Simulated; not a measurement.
# CoO: a scan of the volume, part 2 of 2

Aim, for CoO: follow the energy without spin against volume.

DFT PBE+U, scalar-relativistic, plane waves, PAW. Earlier steps stand in the parts before.

## (7) V/V0 = 1.04, start: no spin polarisation

Contents of input.yaml:

```yaml
crystal:
  lattice:
    - [0.0, 2.3497749699, 2.3497749699]
    - [2.3497749699, 0.0, 2.3497749699]
    - [2.3497749699, 2.3497749699, 0.0]
  atoms:
    - { symbol: Co, position: [0.0, 0.0, 0.0] }
    - { symbol: O, position: [0.25, 0.25, 0.25] }
basis:
  ecutwfc: 420
kpoints:
  mp_grid: { grid: [14, 14, 14] }
hamiltonian:
  xc: pbe
  hubbard: { sites: [{ species: Co, l: d, u_eff: 3.32 }] }
scf:
  occupations: { method: gaussian, width: 0.02 }
output:
  forces: true
  stress: true
  eigenvalues: true
  write_density: true
  write_potential: true
  elf: true
  volumetric_format: npy
```

Started as:

```sh
$ dft run input.yaml --threads 1 --pin off --max-ram 2560MiB --backend cpu --events-out ev --progress --plain --runs-dir out
```

The log of the run, cut to the lines that bear on the results:

```text
Warning: RAYON_NUM_THREADS=1 ignored (pool sized by the plan → 1); use --threads N
Co: projections on atomic orbitals take those of the free atom [Ne] 3s2 3p6 3d7 4s2, of charge +0.00 (hamiltonian.pseudopotentials.projection_atoms); the dataset's partial waves leave at most 1.4e-6 of an orbital's norm unspanned inside its sphere
O: projections on atomic orbitals take those of the free atom [He] 2s2 2p4, of charge +0.00 (hamiltonian.pseudopotentials.projection_atoms); the dataset's partial waves leave at most 1.9e-8 of an orbital's norm unspanned inside its sphere
[...]
Pseudopotentials: kind: paw
Pseudopotential: Co, paw, valence charge 17, recommended cutoff 420 eV (normal), Co.paw
Pseudopotential: O, paw, valence charge 6, recommended cutoff 420 eV (normal), O.paw
Functional definition: PBE
[...]
Crystal: 2 atoms, lattice volume = 25.948 Å³
[...]
SCF iter  12: F=-5688.979170 eV  HF=-5688.979170 eV  |F-HF|=2.83e-8  |Δ(HF+E_count)|=   2.67e-7  Δρ=1.21e-5  dr2=3.76e-8  ethr=4.35e-10  ⟨swp⟩=9.0  Hψ=11160  notcnv=0
[...]
SCF converged after 12 iterations
Free energy (F): -5688.979170 eV
[...]
E sigma→0 (E₀):  -5688.978651 eV
Entropy (-TS):   -0.001039 eV (-0.520 meV/atom)
Fermi energy:    8.846083 eV
[...]
--- Forces (eV/Å), atoms counted from 1 ---
  atom   1  Co    -0.00000000     0.00000000     0.00000000
  atom   2  O      0.00000000     0.00000000     0.00000000
[...]
--- Stress (GPa, compression-positive) ---
      -23.989180       0.000000       0.000000
       -0.000000     -23.989180      -0.000000
        0.000000      -0.000000     -23.989180
  P = ⅓ Tr σ = -23.9892 GPa (-239.892 kbar)
--- Band table (eV; the first three rows and the last of 104) ---
  k-point 0: bands = ["-85.4081", "-48.7280", "-48.7280", "-48.7280", "-10.3925", "3.8862", "3.8862", "3.8862", "6.7869", "6.7869", "9.1617", "10.0012", "10.0012", "10.0012", "22.5286", "22.5286"]
[...]
Occupation matrices written to <dir>
```

Run time: 8.3 s. Hardware: 1 thread of Intel Xeon at 2.70GHz, shared host; peak memory 0.37 GiB.

Axes a, b and c in the maps are those of this run's conventional cell (a, b, c = 4.700, 4.700, 4.700 Å).

Density in a lattice plane of the grid's cell (edges 4.70 and 4.70 Å, at 0.000 of the third edge), which holds Co.

Ten even steps from ' ' (0.02 e/Å³) to '@' (57.16 e/Å³):
```
++==..                                      ..==
....                                          ..
                                                
                                                
                                                
                                                
                                                
                      ......                    
                    ..==++==..                  
                    ::**@@**::                  
                    ..==++==..                  
                      ......                    
                                                
                                                
                                                
                                                
                                                
....                                          ..
++==..                                      ..==
@@**::                                      ::**
```
Columns run along the first of these edges and rows up along the second, over one cell in 24 and 20 even steps from the bottom left corner. Atoms in the plane (fractional): Co at (0.00, 0.00), Co at (0.50, 0.50).

ELF in the same plane.

Ten even steps from ' ' (0.01) to '@' (0.98):
```
@@@@##==::....                      ....::==##@@
##**==::......                      ......::==**
==--::..  ........              ........  ..::--
::....  ....::::....          ....::::..........
..........::::::..................::::::........
      ....::::....  ....::....  ....::::....    
        ........  ..::--==--::..  ........      
            ......::==**##**==::......          
            ....::==##@@@@@@##==::....          
            ..::--++%%@@@@@@%%++--::..          
            ....::==##@@@@@@##==::....          
            ......::==**##**==::......          
        ........  ..::--==--::..  ........      
      ....::::..........::....  ....::::....    
..........::::::..................::::::........
::....  ....::::....          ....::::....  ....
==--::..  ........              ........  ..::--
##**==::......                      ......::==**
@@@@##==::....                      ....::==##@@
@@@@%%++--::..                      ..::--++%%@@
```
Columns run along the first of these edges and rows up along the second, over one cell in 24 and 20 even steps from the bottom left corner. Atoms in the plane (fractional): Co at (0.00, 0.00), Co at (0.50, 0.50).

Both are smooth fields of the valence electrons: close to the nuclei they are not physical.

Outside the cores ELF peaks at 0.84 in the shell around O, 0.6 Å from O.

Result: -2844.4893 eV/atom at zero smearing, pressure -23.99 GPa and no gap on the mesh. The log warns that the count of filled bands differs between k-points.

## (8) V/V0 = 1.1, start: no spin polarisation

Contents of input.yaml:

```yaml
crystal:
  lattice:
    - [0.0, 2.3941207752, 2.3941207752]
    - [2.3941207752, 0.0, 2.3941207752]
    - [2.3941207752, 2.3941207752, 0.0]
  atoms:
    - { symbol: Co, position: [0.0, 0.0, 0.0] }
    - { symbol: O, position: [0.25, 0.25, 0.25] }
basis:
  ecutwfc: 420
kpoints:
  mp_grid: { grid: [14, 14, 14] }
hamiltonian:
  xc: pbe
  hubbard: { sites: [{ species: Co, l: d, u_eff: 3.32 }] }
scf:
  occupations: { method: gaussian, width: 0.02 }
output:
  forces: true
  stress: true
  eigenvalues: true
```

Started as:

```sh
$ dft run input.yaml --threads 1 --pin off --max-ram 2560MiB --backend cpu --events-out ev --progress --plain --runs-dir out
```

The log of the run, cut to the lines that bear on the results:

```text
Warning: RAYON_NUM_THREADS=1 ignored (pool sized by the plan → 1); use --threads N
Co: projections on atomic orbitals take those of the free atom [Ne] 3s2 3p6 3d7 4s2, of charge +0.00 (hamiltonian.pseudopotentials.projection_atoms); the dataset's partial waves leave at most 1.4e-6 of an orbital's norm unspanned inside its sphere
O: projections on atomic orbitals take those of the free atom [He] 2s2 2p4, of charge +0.00 (hamiltonian.pseudopotentials.projection_atoms); the dataset's partial waves leave at most 1.9e-8 of an orbital's norm unspanned inside its sphere
[...]
[... 4 set-up lines as earlier in the session ...]
[...]
Crystal: 2 atoms, lattice volume = 27.445 Å³
[...]
SCF iter  11: F=-5688.742781 eV  HF=-5688.742781 eV  |F-HF|=5.33e-9  |Δ(HF+E_count)|=   2.76e-8  Δρ=7.25e-6  dr2=6.61e-9  ethr=4.35e-10  ⟨swp⟩=6.5  Hψ=8008  notcnv=0
[...]
SCF converged after 11 iterations
Free energy (F): -5688.742781 eV
[...]
E sigma→0 (E₀):  -5688.742212 eV
Entropy (-TS):   -0.001139 eV (-0.569 meV/atom)
Fermi energy:    8.013237 eV
[...]
--- Forces (eV/Å), atoms counted from 1 ---
  atom   1  Co    -0.00000000     0.00000000     0.00000000
  atom   2  O      0.00000000     0.00000000    -0.00000000
[...]
--- Stress (GPa, compression-positive) ---
      -26.408903      -0.000000       0.000000
       -0.000000     -26.408903      -0.000000
        0.000000      -0.000000     -26.408903
  P = ⅓ Tr σ = -26.4089 GPa (-264.089 kbar)
--- Band table (eV; the first three rows and the last of 104) ---
  k-point 0: bands = ["-86.1651", "-49.4852", "-49.4852", "-49.4852", "-10.8492", "3.3937", "3.3937", "3.3937", "6.0277", "6.0277", "8.2991", "9.0909", "9.0909", "9.0909", "21.3353", "21.3353"]
[...]
Occupation matrices written to <dir>
```

It took 8.9 s on 1 thread of Intel Xeon at 2.70GHz, shared host; peak memory 0.37 GiB.

Read-out: -2844.3711 eV/atom at zero smearing, pressure -26.41 GPa and no gap on the mesh. The log warns that the count of filled bands differs between k-points.

## (9) V/V0 = 1.18, start: no spin polarisation

Changes to input.yaml since step 8:

```diff
@@ -2,5 +2,5 @@
   lattice:
-    - [0.0, 2.3941207752, 2.3941207752]
-    - [2.3941207752, 0.0, 2.3941207752]
-    - [2.3941207752, 2.3941207752, 0.0]
+    - [0.0, 2.4508072854, 2.4508072854]
+    - [2.4508072854, 0.0, 2.4508072854]
+    - [2.4508072854, 2.4508072854, 0.0]
   atoms:
@@ -21 +21,5 @@
   eigenvalues: true
+  write_density: true
+  write_potential: true
+  elf: true
+  volumetric_format: npy
```

Started as:

```sh
$ dft run input.yaml --threads 1 --pin off --max-ram 2560MiB --backend cpu --events-out ev --progress --plain --runs-dir out
```

The log of the run, cut to the lines that bear on the results:

```text
Warning: RAYON_NUM_THREADS=1 ignored (pool sized by the plan → 1); use --threads N
Co: projections on atomic orbitals take those of the free atom [Ne] 3s2 3p6 3d7 4s2, of charge +0.00 (hamiltonian.pseudopotentials.projection_atoms); the dataset's partial waves leave at most 1.4e-6 of an orbital's norm unspanned inside its sphere
O: projections on atomic orbitals take those of the free atom [He] 2s2 2p4, of charge +0.00 (hamiltonian.pseudopotentials.projection_atoms); the dataset's partial waves leave at most 1.9e-8 of an orbital's norm unspanned inside its sphere
[...]
[... 4 set-up lines as earlier in the session ...]
[...]
Crystal: 2 atoms, lattice volume = 29.441 Å³
[...]
SCF iter  12: F=-5688.401713 eV  HF=-5688.401713 eV  |F-HF|=1.12e-8  |Δ(HF+E_count)|=   9.32e-8  Δρ=1.21e-5  dr2=3.44e-8  ethr=4.35e-10  ⟨swp⟩=10.9  Hψ=12094  notcnv=0
[...]
SCF converged after 12 iterations
Free energy (F): -5688.401713 eV
[...]
E sigma→0 (E₀):  -5688.401096 eV
Entropy (-TS):   -0.001234 eV (-0.617 meV/atom)
Fermi energy:    7.033279 eV
[...]
--- Forces (eV/Å), atoms counted from 1 ---
  atom   1  Co    -0.00000000    -0.00000000     0.00000000
  atom   2  O     -0.00000000    -0.00000000     0.00000000
[...]
--- Stress (GPa, compression-positive) ---
      -28.105263      -0.000000       0.000000
       -0.000000     -28.105263      -0.000000
        0.000000      -0.000000     -28.105263
  P = ⅓ Tr σ = -28.1053 GPa (-281.053 kbar)
--- Band table (eV; the first three rows and the last of 104) ---
  k-point 0: bands = ["-87.0587", "-50.3796", "-50.3796", "-50.3796", "-11.3900", "2.8135", "2.8135", "2.8135", "5.1292", "5.1292", "7.2920", "8.0207", "8.0207", "8.0207", "19.9171", "19.9171"]
[...]
Occupation matrices written to <dir>
```

Run time: 8 s. Hardware: 1 thread of Intel Xeon at 2.70GHz, shared host; peak memory 0.38 GiB.

Axes a, b and c in the maps are those of this run's conventional cell (a, b, c = 4.902, 4.902, 4.902 Å).

Density in a lattice plane of the grid's cell (edges 4.90 and 4.90 Å, at 0.000 of the third edge), which holds Co.

Values in e/Å³, 12 rows by 12 columns:
```
14.61  4.53  0.59  0.13  0.06  0.03  0.02  0.03  0.06  0.13  0.59  4.49
 1.21  0.59  0.21  0.13  0.08  0.06  0.05  0.06  0.08  0.13  0.21  0.59
 0.15  0.13  0.13  0.14  0.13  0.13  0.15  0.13  0.13  0.14  0.13  0.13
 0.05  0.06  0.08  0.13  0.21  0.59  1.21  0.59  0.21  0.13  0.08  0.06
 0.02  0.03  0.06  0.13  0.59  4.53 14.61  4.49  0.59  0.13  0.06  0.03
 0.02  0.02  0.05  0.15  1.21 14.61 57.16 14.61  1.21  0.15  0.05  0.02
 0.02  0.03  0.06  0.13  0.59  4.49 14.61  4.53  0.59  0.13  0.06  0.03
 0.05  0.06  0.08  0.13  0.21  0.59  1.21  0.59  0.21  0.13  0.08  0.06
 0.15  0.13  0.13  0.14  0.13  0.13  0.15  0.13  0.13  0.14  0.13  0.13
 1.21  0.59  0.21  0.13  0.08  0.06  0.05  0.06  0.08  0.13  0.21  0.59
14.61  4.49  0.59  0.13  0.06  0.03  0.02  0.03  0.06  0.13  0.59  4.53
57.16 14.61  1.21  0.15  0.05  0.02  0.02  0.02  0.05  0.15  1.21 14.61
```
Columns run along the first of these edges and rows up along the second, over one cell in 12 and 12 even steps from the bottom left corner. Atoms in the plane (fractional): Co at (0.00, 0.00), Co at (0.50, 0.50).

ELF in the same plane.

Values, 12 rows by 12 columns:
```
0.80 0.46 0.17 0.10 0.06 0.02 0.01 0.02 0.06 0.10 0.17 0.47
0.33 0.17 0.10 0.15 0.12 0.06 0.04 0.06 0.12 0.15 0.10 0.17
0.13 0.10 0.15 0.23 0.15 0.10 0.13 0.10 0.15 0.23 0.15 0.10
0.04 0.06 0.12 0.15 0.10 0.17 0.33 0.17 0.10 0.15 0.12 0.06
0.01 0.02 0.06 0.10 0.17 0.46 0.80 0.47 0.17 0.10 0.06 0.02
0.01 0.01 0.04 0.13 0.33 0.80 0.98 0.80 0.33 0.13 0.04 0.01
0.01 0.02 0.06 0.10 0.17 0.47 0.80 0.46 0.17 0.10 0.06 0.02
0.04 0.06 0.12 0.15 0.10 0.17 0.33 0.17 0.10 0.15 0.12 0.06
0.13 0.10 0.15 0.23 0.15 0.10 0.13 0.10 0.15 0.23 0.15 0.10
0.33 0.17 0.10 0.15 0.12 0.06 0.04 0.06 0.12 0.15 0.10 0.17
0.80 0.47 0.17 0.10 0.06 0.02 0.01 0.02 0.06 0.10 0.17 0.46
0.98 0.80 0.33 0.13 0.04 0.01 0.01 0.01 0.04 0.13 0.33 0.80
```
Columns run along the first of these edges and rows up along the second, over one cell in 12 and 12 even steps from the bottom left corner. Atoms in the plane (fractional): Co at (0.00, 0.00), Co at (0.50, 0.50).

Both are smooth fields of the valence electrons: close to the nuclei they are not physical.

Outside the cores ELF peaks at 0.84 in the shell around O, 0.6 Å from O.

Read-out: -2844.2005 eV/atom at zero smearing, pressure -28.11 GPa and no gap on the mesh. The log warns that the count of filled bands differs between k-points.

## (10) Summary: the volume

The cell is scaled evenly at fixed fractional positions; V0 is the volume of the base cell. Start: no spin polarisation.

```
V/V0  energy above the lowest (meV/atom)  pressure (GPa)
0.80                                6.76             8.8
0.86                                0.00            -5.0
0.92                                46.1           -14.1
0.96                                97.0           -18.4
1.00                                 159           -21.6
1.04                                 231           -24.0
1.10                                 349           -26.4
1.18                                 519           -28.1
```

## (11) What came out

This closing draws on all 2 parts.

```
                                  quantity        value
lowest point, start “no spin polarisation”  V/V0 = 0.86
```

In words: For the start “no spin polarisation” the lowest point lies at V/V0 = 0.86. The pressure passes through zero near V/V0 = 0.838, about 10.46 Å³/atom. The base cell is magnetic, so this curve without spin is not the ground state's. 
